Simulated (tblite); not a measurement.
# C8H9NSi: the cost of one run

Programs: tblite 0.8.0 and PySCF 2.14.0, with density-fitted response routines of our own. Each step states its level of theory. These are calculated values for one molecule in the gas phase, unless marked as measured. Atoms count from 0, in the outputs and in this text.

### 1 The molecule as given

19 atoms, charge 0, multiplicity 1; geometry from: force field or distance geometry start.

Bonds of the start (Å): C0–C1 1.20, C1–C2 1.43, C2–C3 1.33, C3–C4 1.43, C4–N5 1.15, C2–C6 1.47, C6–C7 1.34, C6–C8 1.51, C8–Si9 1.88, C0–H10 1.06, C3–H11 1.10, C7–H12 1.10, C7–H13 1.09, C8–H14 1.10, C8–H15 1.10, Si9–H16 1.48, Si9–H17 1.48, Si9–H18 1.48.

### 2 Optimising the geometry with GFN2-xTB

What the job is given:

```
{"job": {"kind": "relax", "xc": "GFN2-xTB", "basis": "xTB"}, "charge": 0, "multiplicity": 1}
C      2.012900     1.915000    -0.142000
C      1.512000     0.839800     0.029700
C      0.958600    -0.461300     0.259700
C      1.624100    -1.410500     0.905400
C      2.931800    -1.257300     1.452300
N      3.994200    -1.152800     1.887000
C     -0.396400    -0.708900    -0.263200
C     -0.608800    -1.658100    -1.182600
C     -1.540000     0.058400     0.365200
Si    -2.110700     1.614600    -0.514100
H      2.435800     2.875700    -0.302100
H      1.168500    -2.394100     1.074500
H     -1.620300    -1.880900    -1.540000
H      0.200400    -2.238000    -1.628800
H     -1.300300     0.323600     1.404900
H     -2.419200    -0.601700     0.448500
H     -3.292400     2.180200     0.180900
H     -1.054100     2.656600    -0.531700
H     -2.505800     1.308900    -1.910900
```

Command:

```
> OMP_NUM_THREADS=1 python probes_run.py task.json out
```

The driver reads the jobs from task.json and runs them one after another.

**Question.** How long does this first job take on 1 thread of Arm Neoverse N1, shared host, and how much memory does it need?

About 2.2 s, with a peak of 0.18 GiB.
